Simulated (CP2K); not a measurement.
# BLYP-D3(BJ)/DZVP-MOLOPT-SR-GTH (core potential) run of GeSiH4F2 (SMILES F[SiH](F)[GeH3])

What is the vertical singlet–triplet gap of GeSiH4F2 at BLYP-D3(BJ)/DZVP-MOLOPT-SR-GTH (core potential)? 

The results are computed with CP2K 2026.2.

2 further runs of the same task are left out: 2 set aside as unsound or not needed.

## 1. The structure to begin with

GeSiH4F2 has 8 atoms, charge 0, and is taken as a singlet. SMILES: `F[SiH](F)[GeH3]`. Geometry: relaxed at PBE0-D4/def2-TZVP.

Bond lengths: F1–Si2 1.592 Å, Si2–F3 1.592 Å, Si2–Ge4 2.377 Å, Si2–H5 1.481 Å, Ge4–H6 1.536 Å, Ge4–H7 1.534 Å, Ge4–H8 1.536 Å. Some angles: F1–Si2–F3 107.0°, F1–Si2–Ge4 109.5°, F3–Si2–Ge4 109.5°, F1–Si2–H5 107.4°, F3–Si2–H5 107.4°, Ge4–Si2–H5 115.8°, Si2–Ge4–H6 109.5°, Si2–Ge4–H7 110.3°, Si2–Ge4–H8 109.5°, H6–Ge4–H7 109.3°.

## 2. The energy at BLYP-D3(BJ)/DZVP-MOLOPT-SR-GTH (core potential)

qs.inp reads:

```
&FORCE_EVAL
    METHOD Quickstep
    &DFT
        BASIS_SET_FILE_NAME BASIS_MOLOPT
        POTENTIAL_FILE_NAME GTH_POTENTIALS
        &QS
            METHOD GPW
            EPS_DEFAULT 1.0E-10
        &END QS
        &MGRID
            CUTOFF 400
            REL_CUTOFF 50
            NGRIDS 4
        &END MGRID
        &POISSON
            PERIODIC NONE
            POISSON_SOLVER MULTIPOLE
        &END POISSON
        &SCF
            SCF_GUESS ATOMIC
            EPS_SCF 1.0E-06
            MAX_SCF 40
            &OT
                MINIMIZER DIIS
                PRECONDITIONER FULL_ALL
            &END OT
            &OUTER_SCF
                EPS_SCF 1.0E-06
                MAX_SCF 5
            &END OUTER_SCF
        &END SCF
        &XC
            &XC_FUNCTIONAL BLYP
            &END XC_FUNCTIONAL
            &VDW_POTENTIAL
                POTENTIAL_TYPE PAIR_POTENTIAL
                &PAIR_POTENTIAL
                    TYPE DFTD3(BJ)
                    PARAMETER_FILE_NAME dftd3.dat
                    REFERENCE_FUNCTIONAL BLYP
                    R_CUTOFF 15
                &END PAIR_POTENTIAL
            &END VDW_POTENTIAL
        &END XC
        &PRINT
            &MOMENTS
                PERIODIC F
                REFERENCE COM
                MAX_MOMENT 1
            &END MOMENTS
            &MO_CUBES
                NLUMO 1
                NHOMO -1
                WRITE_CUBE F
            &END MO_CUBES
            &HIRSHFELD OFF
            &END HIRSHFELD
        &END PRINT
    &END DFT
    &SUBSYS
        &CELL
            ABC 11 9.8 9.4
            PERIODIC NONE
        &END CELL
        &COORD
            UNIT bohr
            F      2.4600455    -2.6807655     2.2627581
            Si     2.1540988    -0.2392393     0.5308241
            F      3.7475159    -0.7301902    -1.9741969
            Ge    -2.1760196     0.3106710    -0.5315800
            H      3.3570985     1.8976630     1.8800885
            H     -3.7227605     0.7362373     1.8874585
            H     -3.1790863    -2.0344791    -1.9108911
            H     -2.4670375     2.6321995    -2.2495300
        &END COORD
        &TOPOLOGY
            &CENTER_COORDINATES
            &END CENTER_COORDINATES
        &END TOPOLOGY
        &KIND F
            BASIS_SET DZVP-MOLOPT-SR-GTH-q7
            POTENTIAL GTH-BLYP-q7
        &END KIND
        &KIND Si
            BASIS_SET DZVP-MOLOPT-SR-GTH-q4
            POTENTIAL GTH-BLYP-q4
        &END KIND
        &KIND Ge
            BASIS_SET DZVP-MOLOPT-SR-GTH-q4
            POTENTIAL GTH-BLYP-q4
        &END KIND
        &KIND H
            BASIS_SET DZVP-MOLOPT-SR-GTH-q1
            POTENTIAL GTH-BLYP-q1
        &END KIND
    &END SUBSYS
&END FORCE_EVAL

&GLOBAL
    PROJECT_NAME qs
    RUN_TYPE ENERGY
    PRINT_LEVEL MEDIUM
&END GLOBAL
```

The run is started by

```sh
$ OMP_NUM_THREADS=1 cp2k.psmp qs.inp > qs.out
```

Output:

```text
CP2K| version string:                                       CP2K version 2026.2
 CP2K| Input file name                                                    qs.inp

 GLOBAL| Basis set file name                                        BASIS_MOLOPT
 GLOBAL| Potential file name                                      GTH_POTENTIALS
 GLOBAL| Coordinate file name                                      __STD_INPUT__
 GLOBAL| Method name                                                        CP2K
 GLOBAL| Project name                                                         qs
 GLOBAL| Run type                                                         ENERGY
 GLOBAL| FFT library                                                       FFTW3
 GLOBAL| Diagonalization library                                       ScaLAPACK
 GLOBAL| Global print level                                               MEDIUM
 GLOBAL| Total number of message passing processes                             1
 GLOBAL| Number of threads for this process                                    1
 GLOBAL| CPU model name                                            AMD EPYC 7571

 CELL| Volume [angstrom^3]:                                          1013.320000
 CELL| Vector a [angstrom]:      11.000     0.000     0.000   |a| =    11.000000
 CELL| Vector b [angstrom]:       0.000     9.800     0.000   |b| =     9.800000
 CELL| Vector c [angstrom]:       0.000     0.000     9.400   |c| =     9.400000
 CELL| Angle (b,c), alpha [degree]:                                    90.000000
 CELL| Angle (a,c), beta  [degree]:                                    90.000000
 CELL| Angle (a,b), gamma [degree]:                                    90.000000
 CELL| Numerically orthorhombic:                                             YES
 CELL| Periodicity                                                          NONE

 GENERATE|  Preliminary Number of Bonds generated:                             0
 GENERATE|  Achieved consistency in connectivity generation.

 PW_GRID| Information for grid number                                          1
 PW_GRID| Cutoff [a.u.]                                                     26.3
 PW_GRID| spherical cutoff:                                                   NO
 PW_GRID|   Bounds   1              0      49                Points:          50
 PW_GRID|   Bounds   2              0      49                Points:          50
 PW_GRID|   Bounds   3              0      49                Points:          50
 PW_GRID| Volume element (a.u.^3)  0.5471E-01     Volume (a.u.^3)      6838.2224
 PW_GRID| Grid span                                                    HALFSPACE

 DFT| Spin restricted Kohn-Sham (RKS) calculation                            RKS
 DFT| Multiplicity                                                             1
 DFT| Number of spin states                                                    1
 DFT| Charge                                                                   0
 DFT| Self-interaction correction (SIC)                                       NO
 DFT| Cutoffs: density                                              1.000000E-10
 DFT|          gradient                                             1.000000E-10
 DFT|          tau                                                  1.000000E-10
 DFT|          cutoff_smoothing_range                               0.000000E+00
 DFT| XC density smoothing                                                  NONE
 DFT| XC derivatives                                                          PW

 FUNCTIONAL| BECKE88:
 FUNCTIONAL| LYP:

 vdW POTENTIAL|                                                   Pair Potential
 vdW POTENTIAL|          DFT-D3 (Version 3.1)
 vdW POTENTIAL|          Potential Form: S. Grimme et al, JCP 132: 154104 (2010)
 vdW POTENTIAL|          BJ Damping: S. Grimme et al, JCC 32: 1456 (2011)
 vdW POTENTIAL|          Cutoff Radius [Bohr]:                             28.35
 vdW POTENTIAL|          s6 Scaling Factor:                               1.0000
 vdW POTENTIAL|          a1 Damping Factor:                               0.4298
 vdW POTENTIAL|          s8 Scaling Factor:                               2.6996
 vdW POTENTIAL|          a2 Damping Factor:                               4.2359
 vdW POTENTIAL|          Cutoff for CN calculation:                   0.1000E-05

 QS| Method:                                                                 GPW
 QS| Density plane wave grid type                        NON-SPHERICAL FULLSPACE
 QS| Number of grid levels:                                                    4
 QS| Density cutoff [a.u.]:                                                200.0
 QS| Multi grid cutoff [a.u.]: 1) grid level                               200.0
 QS|                           2) grid level                                66.7
 QS|                           3) grid level                                22.2
 QS|                           4) grid level                                 7.4
 QS| Grid level progression factor:                                          3.0
 QS| Relative density cutoff [a.u.]:                                        25.0
 QS| Interaction thresholds: eps_pgf_orb:                                1.0E-05
 QS|                         eps_filter_matrix:                          0.0E+00
 QS|                         eps_core_charge:                            1.0E-12
 QS|                         eps_rho_gspace:                             1.0E-10
 QS|                         eps_rho_rspace:                             1.0E-10
 QS|                         eps_gvg_rspace:                             1.0E-05
[... 172 lines left out ...]
  Step     Update method      Time    Convergence         Total energy    Change
[... 1 line left out ...]
  Decoupling Energy:                                               0.0007266402
[... 1 line left out ...]
  Decoupling Energy:                                               0.0023330502
[... 1 line left out ...]
  Decoupling Energy:                                               0.0024240749
[... 1 line left out ...]
  Decoupling Energy:                                               0.0004295443
[... 1 line left out ...]
  Decoupling Energy:                                               0.0017664803
[... 1 line left out ...]
  Decoupling Energy:                                               0.0005874778
[... 1 line left out ...]
  Decoupling Energy:                                               0.0002093797
[... 1 line left out ...]
  Decoupling Energy:                                               0.0000648784
[... 1 line left out ...]
  Decoupling Energy:                                               0.0001122342
[... 1 line left out ...]
  Decoupling Energy:                                               0.0000791089
[... 1 line left out ...]
  Decoupling Energy:                                               0.0000943724
[... 1 line left out ...]
  Decoupling Energy:                                               0.0000880700
[... 1 line left out ...]
  Decoupling Energy:                                               0.0000851644
[... 1 line left out ...]
  Decoupling Energy:                                               0.0000868221
[... 1 line left out ...]
  Decoupling Energy:                                               0.0000865659
    15 OT DIIS     0.15E+00    2.3     0.00015428       -58.7409973641 -2.69E-06
  Decoupling Energy:                                               0.0000858031
    16 OT DIIS     0.15E+00    2.2     0.00008610       -58.7409982877 -9.24E-07
  Decoupling Energy:                                               0.0000860986
    17 OT DIIS     0.15E+00    2.5     0.00007041       -58.7409985586 -2.71E-07
  Decoupling Energy:                                               0.0000861534
    18 OT DIIS     0.15E+00    2.4     0.00004556       -58.7409986764 -1.18E-07
  Decoupling Energy:                                               0.0000861703
    19 OT DIIS     0.15E+00    2.5     0.00002720       -58.7409987315 -5.51E-08
  Decoupling Energy:                                               0.0000860361
    20 OT DIIS     0.15E+00    2.3     0.00001714       -58.7409987465 -1.50E-08
  Decoupling Energy:                                               0.0000860902
    21 OT DIIS     0.15E+00    2.2     0.00000690       -58.7409987558 -9.22E-09
  Decoupling Energy:                                               0.0000861187
    22 OT DIIS     0.15E+00    2.1     0.00000435       -58.7409987579 -2.13E-09
  Decoupling Energy:                                               0.0000861005
    23 OT DIIS     0.15E+00    2.2     0.00000320       -58.7409987586 -7.29E-10
  Decoupling Energy:                                               0.0000860994
    24 OT DIIS     0.15E+00    2.2     0.00000202       -58.7409987589 -2.98E-10
  Decoupling Energy:                                               0.0000861080
    25 OT DIIS     0.15E+00    2.4     0.00000158       -58.7409987591 -1.33E-10
  Decoupling Energy:                                               0.0000861096
    26 OT DIIS     0.15E+00    2.2     0.00000132       -58.7409987591 -4.45E-11
  Decoupling Energy:                                               0.0000861079
    27 OT DIIS     0.15E+00    2.2     0.00000063       -58.7409987591 -3.92E-11

  *** SCF run converged in    27 steps ***

  Electronic density on regular grids:        -26.0000001204       -0.0000001204
  Core density on regular grids:               25.9999999975       -0.0000000025
  Total charge density on r-space grids:       -0.0000001229
  Total charge density g-space grids:          -0.0000001229

  Overlap energy of the core charge distribution:               0.00000196052631
  Self energy of the core charge distribution:               -153.53842219223617
  Core Hamiltonian energy:                                     42.78924114869079
  Hartree energy:                                              65.15418712160422
  Exchange-correlation energy:                                -13.13415602130613
  Dispersion energy:                                           -0.01185077641973

  Total energy:                                               -58.74099875914070

  outer SCF iter =    1 RMS gradient =   0.63E-06 energy =        -58.7409987591
  outer SCF loop converged in   1 iterations or   27 steps

 !-----------------------------------------------------------------------------!
                     Mulliken Population Analysis

 #  Atom  Element  Kind  Atomic population                           Net charge
       1     F        1          7.324955                             -0.324955
       2     Si       2          3.485949                              0.514051
       3     F        1          7.324488                             -0.324488
[... 4 lines of this table left out ...]
       8     H        4          0.942698                              0.057302
 # Total charge                             26.000000                  0.000000

 !-----------------------------------------------------------------------------!

 ELECTRIC/MAGNETIC MOMENTS
  Reference Point [Bohr]             10.48133814      8.96382796      8.74466955
  Charges
    Electronic=    -26.00000000    Core=    26.00000000    Total=     0.00000000
  Dipoles are based on the traditional operator.
  Dipole moment [Debye]
    X= -0.1342287E+01 Y=  0.1253923E+01 Z=  0.1676595E+00  Total=      1.8444962

  Eigenvalues of the occupied subspace spin            1
 ---------------------------------------------
      -1.10460670     -1.08726813     -0.53114425     -0.48997526
      -0.43732528     -0.41737920     -0.40345581     -0.37592699
      -0.36521723     -0.34809699     -0.30707526     -0.30674691
      -0.25722674
 Fermi Energy [eV] :   -6.999496

  Using OT eigensolver for additional unoccupied orbitals spin            1
  Lowest Eigenvalues of the unoccupied subspace spin            1
 -----------------------------------------------------
 OT| Eigensolver reached convergence in 281 iterations
      -0.02179483

 HOMO - LUMO gap [eV] :    6.406428

 ENERGY| Total FORCE_EVAL ( QS ) energy [hartree]            -58.740998759140702

 MEMORY| Estimated peak process memory [MiB]                                 916

 -------------------------------------------------------------------------------
 ----                             MULTIGRID INFO                            ----
 -------------------------------------------------------------------------------
 count for grid        1:          12884          cutoff [a.u.]          200.00
 count for grid        2:           7025          cutoff [a.u.]           66.67
 count for grid        3:           5540          cutoff [a.u.]           22.22
 count for grid        4:           1131          cutoff [a.u.]            7.41
 total gridlevel count  :          26580

 -------------------------------------------------------------------------------
 -                                                                             -
 -                                T I M I N G                                  -
 -                                                                             -
 -------------------------------------------------------------------------------
 SUBROUTINE                       CALLS  ASD         SELF TIME        TOTAL TIME
                                MAXIMUM       AVERAGE  MAXIMUM  AVERAGE  MAXIMUM
 CP2K                                 1  1.0    0.240    0.240   68.924   68.924
 qs_energies                          1  2.0    0.000    0.000   67.113   67.113
 scf_env_do_scf                       1  3.0    0.000    0.000   63.012   63.012
 scf_env_do_scf_inner_loop           27  4.0    0.006    0.006   60.491   60.491
 qs_ks_update_qs_env                 28  5.0    0.001    0.001   52.045   52.045
 rebuild_ks_matrix                   27  6.0    0.000    0.000   52.040   52.040
 qs_ks_build_kohn_sham_matrix        27  7.0    0.010    0.010   52.040   52.040
 fft_wrap_pw1pw2                    465 10.3    0.019    0.019   39.271   39.271
 qs_vxc_create                       27  8.0    0.003    0.003   37.793   37.793
 xc_vxc_pw_create                    27  9.0    0.626    0.626   37.790   37.790
 fft_wrap_pw1pw2_200                300 11.8    0.385    0.385   37.779   37.779
 xc_pw_derive                       162 11.0    0.005    0.005   23.760   23.760
 xc_rho_set_and_dset_create          27 10.0    2.786    2.786   20.147   20.147
 fft3d_s                            466 12.3   20.090   20.090   20.131   20.131
 xc_pw_divergence                    27 10.0    0.003    0.003   16.687   16.687
 -------------------------------------------------------------------------------

 -------------------------------------------------------------------------------
```

Wall time 71 s (1 thread of AMD EPYC, shared host); peak memory 0.89 GiB.

[end of part 1 of 2]
